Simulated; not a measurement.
# Mg8CoO8, 17 atoms: a single-point run on a GPU

Wanted: the ground state of Mg8CoO8 in a cell of 17 atoms at the typed geometry; the run's time is noted too.

Program: development build. Level of theory: DFT, PBE, norm-conserving potentials, task scf. These are calculated values, not measurements.

## 1. The system as given

The structure is tetragonal, space group P4mm (No. 99). The conventional cell has a = 5.957 Å, b = 5.957 Å, c = 16.000 Å, α = 90.00°, β = 90.00°, γ = 90.00°. Around O (site symmetry m) lie 5 Mg at 2.11 Å. Mg (site symmetry 4mm) is surrounded by 5 O at 2.11 Å. Mg (site symmetry 2mm) has 5 O at 2.11 Å as nearest neighbours. Around Mg (site symmetry m) lie 5 O at 2.11 Å. O (site symmetry 4mm) is surrounded by 1 Co at 2.00 Å and 5 Mg at 2.11 Å. O (site symmetry 2mm) is surrounded by 5 Mg at 2.11 Å. Around O (site symmetry 4mm) lie 5 Mg at 2.11 Å. Only part of the 9 independent sites is listed.

As a file:

```cif
data_structure
_symmetry_space_group_name_H-M 'P 1'
_symmetry_Int_Tables_number 1
_cell_length_a 5.9567
_cell_length_b 5.9567
_cell_length_c 16.0000
_cell_angle_alpha 90.000
_cell_angle_beta 90.000
_cell_angle_gamma 90.000
_cell_volume 567.71
loop_
_atom_site_label
_atom_site_type_symbol
_atom_site_fract_x
_atom_site_fract_y
_atom_site_fract_z
_atom_site_occupancy
O1 O 0.00000 0.00000 0.12500 1
Mg1 Mg 0.25000 0.25000 0.12500 1
O2 O 0.00000 0.50000 0.12500 1
Mg2 Mg 0.25000 0.75000 0.12500 1
O3 O 0.50000 0.00000 0.12500 1
Mg3 Mg 0.75000 0.25000 0.12500 1
O4 O 0.50000 0.50000 0.12500 1
Mg4 Mg 0.75000 0.75000 0.12500 1
Mg5 Mg 0.00000 0.00000 0.25662 1
O5 O 0.25000 0.25000 0.25662 1
Mg6 Mg 0.00000 0.50000 0.25662 1
O6 O 0.25000 0.75000 0.25662 1
Mg7 Mg 0.50000 0.00000 0.25662 1
O7 O 0.75000 0.25000 0.25662 1
Mg8 Mg 0.50000 0.50000 0.25662 1
O8 O 0.75000 0.75000 0.25662 1
Co1 Co 0.25000 0.25000 0.38162 1
```

## 2. Running it

input.yaml reads:

```yaml
crystal:
  lattice:
    - [5.95666752, 0.0, 0.0]
    - [0.0, 5.95666752, 0.0]
    - [0.0, 0.0, 16.0]
  atoms:
    - { symbol: O, position: [0.0, 0.0, 0.125] }
    - { symbol: Mg, position: [0.25, 0.25, 0.125] }
    - { symbol: O, position: [0.0, 0.5, 0.125] }
    - { symbol: Mg, position: [0.25, 0.75, 0.125] }
    - { symbol: O, position: [0.5, 0.0, 0.125] }
    - { symbol: Mg, position: [0.75, 0.25, 0.125] }
    - { symbol: O, position: [0.5, 0.5, 0.125] }
    - { symbol: Mg, position: [0.75, 0.75, 0.125] }
    - { symbol: Mg, position: [0.0, 0.0, 0.256625] }
    - { symbol: O, position: [0.25, 0.25, 0.256625] }
    - { symbol: Mg, position: [0.0, 0.5, 0.256625] }
    - { symbol: O, position: [0.25, 0.75, 0.256625] }
    - { symbol: Mg, position: [0.5, 0.0, 0.256625] }
    - { symbol: O, position: [0.75, 0.25, 0.256625] }
    - { symbol: Mg, position: [0.5, 0.5, 0.256625] }
    - { symbol: O, position: [0.75, 0.75, 0.256625] }
    - { symbol: Co, position: [0.25, 0.25, 0.381625], spin: 3.0 }
kpoints:
  mp_grid: { grid: [1, 1, 1], shift: [0, 0, 0] }
hamiltonian:
  xc: pbe
  pseudopotentials: { kind: nc }
magnetization:
  spin_polarized: true
scf:
  occupations: { method: fermi_dirac, width: "0.05 eV" }
  lower_state_search: standard
```

The run is started by

```sh
> dft run input.yaml --threads 8 --max-ram=40GiB --events-out ev
```

The file ev holds the program's event stream: a line an event, wall_s in seconds from launch. This is an excerpt: events on set-up of hardware, phases and memory, routine notices, empty fields, the tables of k points, levels and occupations and some bookkeeping fields are left out, and numbers are rounded. The stream was stored slimmed: long arrays are kept only as their count, sum of squares and largest size, and of events that repeat many times not all were kept.

ev:

```text
{"event":"step_started","wall_s":0.039,"data":{"kind":"scf"}}
{"event":"scf_started","wall_s":0.266,"data":{"index":0,"role":"production"}}
{"event":"scf_iter","wall_s":0.732,"data":{"iter":1,"output_side_evaluated":false,"harris_foulkes_ev":-20841.433651,"e_count_term_ev":0.0,"delta":0.06967,"dr2_ev":73.063159,"dr2_mag_ev":4.618196,"dr2_mag_gated":true,"dr2_onsite_gated":false,"dr2_pauli_tau_gated":false,"ethr_ev":0.05033,"mixer_reset":false,"mag_mub":1.000008,"minority_exchange_residual_ev":4.855e-10,"beta_mag":0.3,"m_abs_mub":1.481999,"dr2_mag_threshold_ev":3.34e-08,"dr2_mag_threshold_reading_ev":4.618196}}
{"event":"scf_done","wall_s":5.358,"data":{"n_iterations":24,"n_hpsi":12217,"n_hpsi_bands":968,"free_energy_ev":-20821.087138,"lagrangian_ev":-20821.087138,"components":{"e_band":-4120.286395,"e_kinetic":11827.181771,"e_local":-88265.009775,"e_nonlocal":-5286.894917,"e_hartree":40741.055121,"e_xc":-3530.076864,"e_vxc":-3877.705274,"e_exx":0.0,"e_hubbard":0.0,"e_vhub":0.0,"e_paw":0.0,"e_vpaw":0.0,"e_vtau":0.0,"e_constraint_dc":0.0,"e_ewald":23692.752655,"e_disp":0.0,"e_smearing":-0.09513,"e_veff_alias":-5.53e-10,"e_penalty":0.0},"n_electrons":145.0,"spin_occupation_sums":[73.720805,71.279195],"spin_contamination":0.09736,"fermi_energy_ev":0.04439,"magnetization_mub":2.441609,"absolute_magnetization_mub":2.602283,"site_moments_mub":[0.0008402,0.002189,0.0008402,-0.0001859,0.0008402,-0.0001859,0.0008402,0.0005063,-0.001451,0.07694,-0.001451,-0.0006975,-0.001451,-0.0006975,-0.001451,-0.001589,1.997921],"missing_band_search":"by_band_table","post_processed":false,"stopped_at_budget":false,"ns_held":false,"mixing_algorithm":"MSR1","dielectric_reading":{"verdict":"not_negative","readings":[{"re":0.207989,"abs_im":0.0,"n_memories":7},{"re":0.210987,"abs_im":0.0,"n_memories":7},{"re":0.19097,"abs_im":0.0,"n_memories":7},{"re":0.199998,"abs_im":0.0,"n_memories":7}],"read_at":"this_close"}}}
{"event":"descent_point","wall_s":17.580,"data":{"stage":1,"n_products":20,"free_energy_change_ev":-0.06191}}
{"event":"scf_started","wall_s":17.580,"data":{"index":1,"role":"production"}}
{"event":"scf_done","wall_s":31.311,"data":{"n_iterations":13,"n_hpsi":34469,"n_hpsi_bands":956,"free_energy_ev":-20821.266235,"lagrangian_ev":-20821.266235,"components":{"e_band":-4134.527432,"e_kinetic":11825.388079,"e_local":-88250.011759,"e_nonlocal":-5286.095453,"e_hartree":40727.211421,"e_xc":-3530.509644,"e_vxc":-3878.239756,"e_exx":0.0,"e_hubbard":0.0,"e_vhub":0.0,"e_paw":0.0,"e_vpaw":0.0,"e_vtau":0.0,"e_constraint_dc":0.0,"e_ewald":23692.752655,"e_disp":0.0,"e_smearing":-0.001534,"e_veff_alias":2.91e-11,"e_penalty":0.0},"n_electrons":145.0,"spin_occupation_sums":[73.997968,71.002032],"spin_contamination":0.01364,"fermi_energy_ev":0.137389,"magnetization_mub":2.995937,"absolute_magnetization_mub":3.057228,"site_moments_mub":[0.002931,0.003525,0.003187,0.0005267,0.00293,0.0004891,0.003189,0.001341,-0.0004268,0.133225,-0.000709,0.004393,-0.0004274,0.001644,-0.0007097,0.001284,2.129941],"missing_band_search":"by_band_table","post_processed":false,"stopped_at_budget":false,"ns_held":false,"mixing_algorithm":"MSR1","dielectric_reading":{"verdict":"near_zero","lowest":0.0604,"residual":0.001334}}}
{"event":"descent_point","wall_s":51.113,"data":{"stage":2,"n_products":20,"flipped_spin":true,"free_energy_change_ev":0.03493}}
{"event":"scf_started","wall_s":51.113,"data":{"index":2,"role":"production"}}
{"event":"scf_done","wall_s":68.690,"data":{"n_iterations":17,"n_hpsi":43894,"n_hpsi_bands":953,"free_energy_ev":-20821.266235,"lagrangian_ev":-20821.266235,"components":{"e_band":-4134.526818,"e_kinetic":11825.393898,"e_local":-88250.020474,"e_nonlocal":-5286.097553,"e_hartree":40727.2174,"e_xc":-3530.510627,"e_vxc":-3878.240935,"e_exx":0.0,"e_hubbard":0.0,"e_vhub":0.0,"e_paw":0.0,"e_vpaw":0.0,"e_vtau":0.0,"e_constraint_dc":0.0,"e_ewald":23692.752655,"e_disp":0.0,"e_smearing":-0.001534,"e_veff_alias":4.511e-10,"e_penalty":0.0},"n_electrons":145.0,"spin_occupation_sums":[73.997968,71.002032],"spin_contamination":0.01364,"fermi_energy_ev":0.137393,"magnetization_mub":2.995936,"absolute_magnetization_mub":3.057224,"site_moments_mub":[0.003193,0.003525,0.002929,0.0005267,0.003183,0.0004891,0.002933,0.001341,-0.000711,0.133225,-0.0004284,0.004395,-0.0007076,0.001643,-0.0004258,0.001284,2.129936],"missing_band_search":"by_band_table","post_processed":false,"stopped_at_budget":false,"ns_held":false,"mixing_algorithm":"MSR1","dielectric_reading":{"verdict":"near_zero","lowest":0.05551,"residual":0.001387}}}
{"event":"descent_point","wall_s":68.721,"data":{"stage":3,"n_products":20,"flipped_spin":true,"free_energy_change_ev":0.02527}}
{"event":"scf_started","wall_s":68.721,"data":{"index":3,"role":"production"}}
{"event":"scf_done","wall_s":86.653,"data":{"n_iterations":16,"n_hpsi":46578,"n_hpsi_bands":1138,"free_energy_ev":-20821.266235,"lagrangian_ev":-20821.266235,"components":{"e_band":-4134.526058,"e_kinetic":11825.389065,"e_local":-88250.013187,"e_nonlocal":-5286.095832,"e_hartree":40727.212398,"e_xc":-3530.509801,"e_vxc":-3878.239949,"e_exx":0.0,"e_hubbard":0.0,"e_vhub":0.0,"e_paw":0.0,"e_vpaw":0.0,"e_vtau":0.0,"e_constraint_dc":0.0,"e_ewald":23692.752655,"e_disp":0.0,"e_smearing":-0.001534,"e_veff_alias":1.31e-10,"e_penalty":0.0},"n_electrons":145.0,"spin_occupation_sums":[73.997968,71.002032],"spin_contamination":0.01364,"fermi_energy_ev":0.137371,"magnetization_mub":2.995936,"absolute_magnetization_mub":3.057226,"site_moments_mub":[0.003191,0.003525,0.003186,0.0004891,0.00293,0.0005267,0.002932,0.001341,-0.0007102,0.133225,-0.0007084,0.001643,-0.0004278,0.004393,-0.0004264,0.001284,2.129941],"missing_band_search":"by_band_table","post_processed":false,"stopped_at_budget":false,"ns_held":false,"mixing_algorithm":"MSR1","dielectric_reading":{"verdict":"near_zero","lowest":0.05104,"residual":0.004081}}}
{"event":"descent_point","wall_s":86.685,"data":{"stage":4,"n_products":20,"flipped_spin":true,"free_energy_change_ev":0.02403}}
{"event":"scf_started","wall_s":86.685,"data":{"index":4,"role":"production"}}
{"event":"scf_iter","wall_s":101.451,"data":{"iter":16,"free_energy_ev":-20821.266235,"output_side_evaluated":true,"harris_foulkes_ev":-20821.266235,"e_count_term_ev":0.0,"abs_delta_harris_foulkes_plus_count_term_ev":0.0,"delta":9.421e-07,"dr2_ev":4.454e-09,"dr2_mag_ev":2.091e-09,"dr2_mag_gated":true,"dr2_onsite_gated":false,"dr2_pauli_tau_gated":false,"band_drift_ev":4.807e-08,"ethr_ev":2.979e-12,"mixer_reset":false,"mag_mub":2.995936,"minority_exchange_residual_ev":1.522e-07,"m_abs_mub":3.057217}}
{"event":"scf_done","wall_s":101.451,"data":{"n_iterations":16,"n_hpsi":38563,"n_hpsi_bands":981,"free_energy_ev":-20821.266235,"lagrangian_ev":-20821.266235,"components":{"e_band":-4134.529796,"e_kinetic":11825.394708,"e_local":-88250.024866,"e_nonlocal":-5286.097862,"e_hartree":40727.221449,"e_xc":-3530.510784,"e_vxc":-3878.241154,"e_exx":0.0,"e_hubbard":0.0,"e_vhub":0.0,"e_paw":0.0,"e_vpaw":0.0,"e_vtau":0.0,"e_constraint_dc":0.0,"e_ewald":23692.752655,"e_disp":0.0,"e_smearing":-0.001534,"e_veff_alias":-1.601e-10,"e_penalty":0.0},"n_electrons":145.0,"spin_occupation_sums":[73.997968,71.002032],"spin_contamination":0.01364,"fermi_energy_ev":0.137367,"magnetization_mub":2.995936,"absolute_magnetization_mub":3.057217,"site_moments_mub":[0.002937,0.003525,0.003176,0.0005267,0.002925,0.0004892,0.003201,0.001341,-0.0004234,0.133226,-0.0007045,0.004388,-0.0004306,0.001647,-0.0007138,0.001284,2.129931],"missing_band_search":"by_band_table","post_processed":false,"stopped_at_budget":false,"ns_held":false,"mixing_algorithm":"MSR1","dielectric_reading":{"verdict":"not_told","lowest":0.03149,"residual":0.0007811}}}
{"event":"finished","wall_s":101.476,"data":{"n_iterations":13,"converged":true,"free_energy_ev":-20821.266235,"memory":{"peak_rss_gib":1.825378}}}
{"event":"device_alloc_peak","wall_s":101.497,"data":{"alloc_peak_gib":[3.872713]}}
{"event":"step_finished","wall_s":101.498,"data":{"kind":"scf"}}
```

Run time: 1.7 min. Hardware: 1 × NVIDIA GB300 with 8 threads of Arm Neoverse V2 (Grace), shared host; peak host memory 1.8 GiB. GPU memory at its peak: 3.9 GiB.

## 3. Read from the stream

The clock, by part of the run:

| stage | seconds | share (%) |
| --- | --- | --- |
| start-up | 0.27 | 0 |
| first SCF | 5.1 | 5 |
| all after it | 96 | 95 |

## 4. Summary of results

| quantity | value |
| --- | --- |
| free energy | -20821.2662 eV (-1224.7804 eV/atom) |
| electrons solved for | 145 |
| SCF passes in all | 86 |
| total and absolute magnetisation | 3.00, 3.06 μB |
| site moments | O +0.00 to +0.13, Mg -0.00 to +0.00, Co +2.13 μB |
| wall time | 1.7 min (1 × NVIDIA GB300 with 8 threads of Arm Neoverse V2 (Grace), shared host) |

In words: Of the time up to the last event, 95 % went to the work after the first SCF. The moments add up almost wholly; this is the state that this run reached, after the program's own search of nearby states. With one magnetic atom in the cell no antiparallel order can form. With sampling this coarse (it equals a supercell 6 Å thick at its thinnest) the numbers aren't converged for the crystal.
